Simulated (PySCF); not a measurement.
# C₆H₇NO₂: runs on many settings

Which settings matter for C₆H₇NO₂ (`CC[C@@H]1OC(=O)[C@@H]1C#N`)?

Computed with PySCF 2.14.0, with density-fitted response routines of our own, on a single molecule, in the gas phase or a continuum. Atoms are numbered from 0 throughout.

## Step 1: The starting structure

16 atoms, charge 0, multiplicity 1; geometry from: GFN2-xTB.

Bonds of the start (Å): C0–C1 1.52, C1–C2 1.52, C2–O3 1.45, O3–C4 1.34, C4–O5 1.18, C4–C6 1.54, C6–C7 1.43, C7–N8 1.14, C6–C2 1.55, C0–H9 1.09, C0–H10 1.09, C0–H11 1.09, C1–H12 1.09, C1–H13 1.09, C2–H14 1.09, C6–H15 1.09.

## Step 2: Ultraviolet spectrum: PBE0/3-21G

The job: settings as JSON, then the geometry in Å.

```
{"job": {"kind": "uv", "xc": "PBE0", "basis": "3-21G", "nstates": 3, "ntriplets": 2, "tda": false}, "charge": 0, "multiplicity": 1}
C      1.802145     0.503093     0.791526
C      1.080196     0.230913    -0.522799
C     -0.002508    -0.818262    -0.350753
O     -0.705018    -1.107169    -1.584673
C     -1.896904    -0.730945    -1.088088
O     -2.969474    -0.715433    -1.586741
C     -1.338188    -0.383920     0.305585
C     -1.472066     0.987077     0.697596
N     -1.574440     2.085887     0.995026
H      2.251496    -0.408279     1.179920
H      2.588565     1.235099     0.634311
H      1.113311     0.898889     1.533938
H      0.634464     1.152268    -0.903581
H      1.785023    -0.137860    -1.270565
H      0.408361    -1.744478     0.062568
H     -1.712563    -1.037936     1.095320
```

With the program's defaults for keys left out, this is: TDDFT PBE0/3-21G, vertical, gas phase, core orbitals frozen in the response.

Launch:

```
OMP_NUM_THREADS=1 python probes_run.py task.json out
```

The driver reads the jobs from task.json and runs them one after another.

The program printed:

```text
coarse grid: 14096 points
cycle   1  E = -434.8573143313  dE =  1.580e+00  |g| = 9.958e-01  |ddm| = 4.328e+00
cycle   2  E = -434.0807573483  dE =  7.766e-01  |g| = 2.225e+00  |ddm| = 3.376e+00
cycle   3  E = -435.0547595975  dE = -9.740e-01  |g| = 3.088e-01  |ddm| = 2.591e+00
cycle   4  E = -435.0715696258  dE = -1.681e-02  |g| = 1.084e-01  |ddm| = 3.366e-01
cycle   5  E = -435.0734697444  dE = -1.900e-03  |g| = 3.184e-02  |ddm| = 1.038e-01
cycle   6  E = -435.0736828971  dE = -2.132e-04  |g| = 1.066e-02  |ddm| = 4.265e-02
cycle   7  E = -435.0737023066  dE = -1.941e-05  |g| = 4.364e-03  |ddm| = 1.129e-02
cycle   8  E = -435.0737063257  dE = -4.019e-06  |g| = 5.589e-04  |ddm| = 4.009e-03
final grid: 138264 points
cycle   9  E = -435.1095642584  dE = -2.752e-05  |g| = 9.697e-03  |ddm| = 2.245e-02
cycle  10  E = -435.1095419376  dE =  2.232e-05  |g| = 1.463e-02  |ddm| = 2.458e-02
cycle  11  E = -435.1095828343  dE = -4.090e-05  |g| = 2.104e-03  |ddm| = 1.560e-02
cycle  12  E = -435.1095836493  dE = -8.150e-07  |g| = 5.624e-04  |ddm| = 2.135e-03
cycle  13  E = -435.1095837067  dE = -5.747e-08  |g| = 1.432e-04  |ddm| = 5.595e-04
cycle  14  E = -435.1095837105  dE = -3.736e-09  |g| = 7.104e-05  |ddm| = 1.989e-04
cycle  15  E = -435.1095837113  dE = -8.703e-10  |g| = 3.083e-05  |ddm| = 8.520e-05
converged SCF energy = -435.1095837113

Static polarisability (au): isotropic 59.427, principal 46.114 63.077 69.089

Singlet excitations
state   eV       nm        f      main configurations
  1   5.9065    209.9   0.00329   H->L 0.92
  2   7.3116    169.6   0.01534   H->L+1 0.86
  3   7.8199    158.5   0.02163   H-1->L 0.56, H->L+2 0.28

Triplet excitations (Tamm-Dancoff, eV): 5.3219 5.7865
```

Run time: 26 s. Hardware: 1 thread of Arm Neoverse N1, shared host; peak memory 0.54 GiB.

Frontier orbitals and where they lie:

| orbital | eV | atoms |
| --- | --- | --- |
| HOMO−3 | -10.05 | N8 28 %, C7 20 %, O5 10 % |
| HOMO−2 | -9.67 | N8 29 %, C7 17 %, O3 12 % |
| HOMO−1 | -8.92 | O3 48 %, O5 29 %, C1 8 % |
| HOMO | -8.30 | O5 55 %, C6 16 %, O3 14 % |
| LUMO | -0.19 | C4 40 %, O5 26 %, O3 10 % |
| LUMO+1 | 0.41 | N8 36 %, C7 28 %, C2 14 % |
| LUMO+2 | 1.15 | N8 32 %, C7 32 %, C4 14 % |

With each of the 3 states as a Gaussian band of 0.4 eV half-width at 1/e, the curve within the window shown has maxima at 210 nm (ε 130), 161 nm (ε 1,000) L/(mol cm). Beyond the last state computed it falls off for lack of states. The curve at chosen wavelengths:

nm, ε (L/mol/cm) and a bar:
```
      153        509 ###############
      156        814 ########################
      159       1005 #############################
      163       1025 ##############################
      166        948 ############################
      169        835 ########################
      172        684 ####################
      175        500 ##############
      179        267 #######
      182        143 ####
      185         69 ##
      188         34 #
      191         25 
      195         38 #
      198         59 #
      201         84 ##
      204        109 ###
      207        126 ###
      211        133 ###
      214        124 ###
      217        108 ###
      220         86 ##
      223         65 #
      227         40 #
      230         26 
      233         16
```

Leading natural transition orbitals of singlet state 3: the hole lies on O3 38 %; O5 25 %; H14 8 %; the particle on C4 24 %; N8 19 %; C7 16 %.

Leading natural transition orbitals of singlet state 1: the hole lies on O5 65 %; O3 13 %; C6 11 %; the particle on C4 44 %; O5 30 %; O3 13 %.

Ground-state properties from the same run:

| property | computed |
| --- | --- |
| dipole moment (D) | 4.47 |
| polarisability (Å³) | 8.81 |
| HOMO–LUMO gap (eV) | 8.11 |
| −ε(HOMO) (eV) | 8.30 |

Orbitals, density, ELF and potential are computed afterwards from the orbital file.

Frontier orbitals at PBE0/3-21G, with the share of their density that lies nearest to each atom:

| orbital | energy (eV) | lies on |
| --- | --- | --- |
| HOMO | -8.30 | O5 54 %; O3 13 %; C6 12 % |
| LUMO | -0.19 | C4 37 %; O5 25 %; O3 11 % |

ELF in a plane through or near 6 of the atoms.

Ten even steps from ' ' (0.00) to '@' (1.00):
```
                                                        
                                                        
                            ====--                      
                          ==%%%%##==                    
                        ::##%%%%##**--                  
                        ..****==##**==..                
                ..--==    ==##==--##++::                
          ::====--++**::  ..**--==**--                  
        ..##@@@@##**++::    --****==..    ----..        
        --@@@@@@@@++****==::..--++****==++%%%%**..      
        ..**@@%%##**%%--::##++::..++::..##--%%##--      
            ..::..::**==::%%++++**##==--##%%%%##::      
                  ::##%%**==--##::==**::--####==        
                  ++@@@@==  ..##%%%%##..  ....          
                  --**++..    ==####++                  
                                ....                    
                                                        
                                                        
                                                        
                                                        
```
The map spans 11.9 Å across and 10.4 Å up, centred on the molecule. Atoms in the plane (x, y in Å): C1 (-0.9, -0.6), O3 (1.3, -1.5), C4 (2.2, -0.5), O5 (3.4, -0.4), C7 (0.9, 1.6), H10 (-2.9, 0.3).

On the surface of density 0.002 e/bohr³ the electrostatic potential runs from -1.69 V near N8 to 1.87 V near H15.

## Step 3: NMR shieldings: OLYP/IGLO-II in acetone

The job, as its differences from that of step 2:

```diff
@@ -1,2 +1,2 @@
-{"job": {"kind": "uv", "xc": "PBE0", "basis": "3-21G", "nstates": 3, "ntriplets": 2, "tda": false}, "charge": 0, "multiplicity": 1}
+{"job": {"kind": "nmr", "xc": "OLYP", "basis": "IGLO-II", "solvent": "acetone", "pop": true, "scf": {"conv": 1e-06, "aux": "def2-universal-jkfit"}}, "charge": 0, "multiplicity": 1}
 C      1.802145     0.503093     0.791526
```

With the program's defaults for keys left out, this is: GIAO OLYP/IGLO-II NMR shielding, non-relativistic, IEF-PCM acetone.

The program printed:

```text
final grid: 138264 points
cycle   1  E = -437.7748141273  dE =  1.371e+00  |g| = 1.107e+00  |ddm| = 3.362e+00
cycle   2  E = -436.6349752997  dE =  1.140e+00  |g| = 2.618e+00  |ddm| = 2.878e+00
cycle   3  E = -437.9457498756  dE = -1.311e+00  |g| = 5.289e-01  |ddm| = 2.327e+00
cycle   4  E = -437.9999832723  dE = -5.423e-02  |g| = 1.993e-01  |ddm| = 4.286e-01
cycle   5  E = -438.0060720806  dE = -6.089e-03  |g| = 7.605e-02  |ddm| = 1.518e-01
cycle   6  E = -438.0072722827  dE = -1.200e-03  |g| = 1.657e-02  |ddm| = 5.737e-02
cycle   7  E = -438.0073172133  dE = -4.493e-05  |g| = 9.257e-03  |ddm| = 1.515e-02
cycle   8  E = -438.0073324398  dE = -1.523e-05  |g| = 3.419e-03  |ddm| = 6.909e-03
cycle   9  E = -438.0073348495  dE = -2.410e-06  |g| = 6.263e-04  |ddm| = 2.664e-03
cycle  10  E = -438.0073349290  dE = -7.951e-08  |g| = 1.837e-04  |ddm| = 5.782e-04
converged SCF energy = -438.0073349290

GIAO shielding tensors (ppm)
atom      isotropic    diamagn.    paramagn.     s11        s22        s33       span
  0 C      175.709     244.026     -68.316    168.750    170.010    188.368     19.618
  1 C      155.225     243.906     -88.681    141.244    156.195    168.237     26.993
  2 C      108.730     244.492    -135.762     68.923    116.742    140.526     71.603
  3 O       24.061     398.525    -374.464   -152.329     63.318    161.194    313.523
  4 C       29.009     254.549    -225.540    -66.678     73.853     79.852    146.530
  5 O      -45.059     396.361    -441.420   -247.366   -108.334    220.522    467.888
  6 C      141.522     254.771    -113.249    114.399    146.178    163.989     49.590
  7 C       73.695     260.638    -186.943    -35.514    -28.372    284.971    320.486
  8 N       -9.605     343.401    -353.005   -168.076   -144.620    283.882    451.958
  9 H       31.219      30.448       0.771     27.121     28.945     37.592     10.470
 10 H       30.858      29.627       1.231     26.614     28.128     37.833     11.219
 11 H       31.037      32.339      -1.303     25.742     31.456     35.912     10.170
 12 H       29.975      32.821      -2.847     27.218     28.953     33.753      6.535
 13 H       29.746      30.517      -0.771     25.316     28.622     35.301      9.985
 14 H       27.316      30.915      -3.598     24.430     26.972     30.547      6.117
 15 H       27.405      28.632      -1.227     24.254     26.767     31.193      6.939
```

Wall time 49 s (1 thread of Arm Neoverse N1, shared host); peak memory 0.95 GiB.

No reference compound was run at this level, so shieldings alone are listed. Atoms listed in one row are averaged.

| atoms | environment | σ (ppm) |
| --- | --- | --- |
| C4 | ester carbonyl carbon | 29.0 |
| C7 | nitrile carbon | 73.7 |
| C2 | sp3 CH bonded to O | 108.7 |
| C6 | sp3 CH α to a carbonyl | 141.5 |
| C1 | sp3 CH2 | 155.2 |
| C0 | methyl carbon | 175.7 |
| H14 | hydrogen on an sp3 CH bonded to O | 27.32 |
| H15 | hydrogen on an sp3 CH α to a carbonyl | 27.40 |
| H13 | hydrogen on an sp3 CH2 | 29.75 |
| H12 | hydrogen on an sp3 CH2 | 29.97 |
| H9, H10, H11 | hydrogen on a methyl carbon | 31.04 |
| O5 | ester carbonyl oxygen | -45.1 |
| O3 | ester alkoxy oxygen | 24.1 |
| N8 | nitrile nitrogen | -9.6 |

Charges from the same density, by scheme (e):

| atoms | Mulliken | IAO | Hirshfeld | ESP fit |
| --- | --- | --- | --- | --- |
| C0 | -0.18 | -0.44 | -0.10 | -0.30 |
| C1 | -0.14 | -0.28 | -0.06 | -0.08 |
| C2 | 0.16 | 0.10 | 0.07 | 0.49 |
| O3 | -0.29 | -0.32 | -0.10 | -0.50 |
| C4 | 0.44 | 0.53 | 0.20 | 0.85 |
| O5 | -0.34 | -0.41 | -0.25 | -0.52 |
| C6 | -0.26 | -0.26 | -0.01 | -0.79 |
| C7 | 0.08 | 0.17 | 0.10 | 0.61 |
| N8 | -0.22 | -0.28 | -0.25 | -0.56 |

Mayer bond orders: C0–C1 0.98, C1–C2 0.98, C2–O3 0.87, O3–C4 1.12, C4–O5 2.10, C4–C6 0.87, C6–C7 0.98, C7–N8 3.07, C6–C2 0.90.

Ring of atoms C2, O3, C4, C6: NICS(0) -3.6, NICS(1) -1.7, NICS(1)zz 0.1 ppm (means of both faces). The ring holds saturated atoms, so no π current runs round it: these values come from its σ bonds, any local π bonds and neighbouring rings, and say nothing of aromaticity.

[end of part 1 of 2]
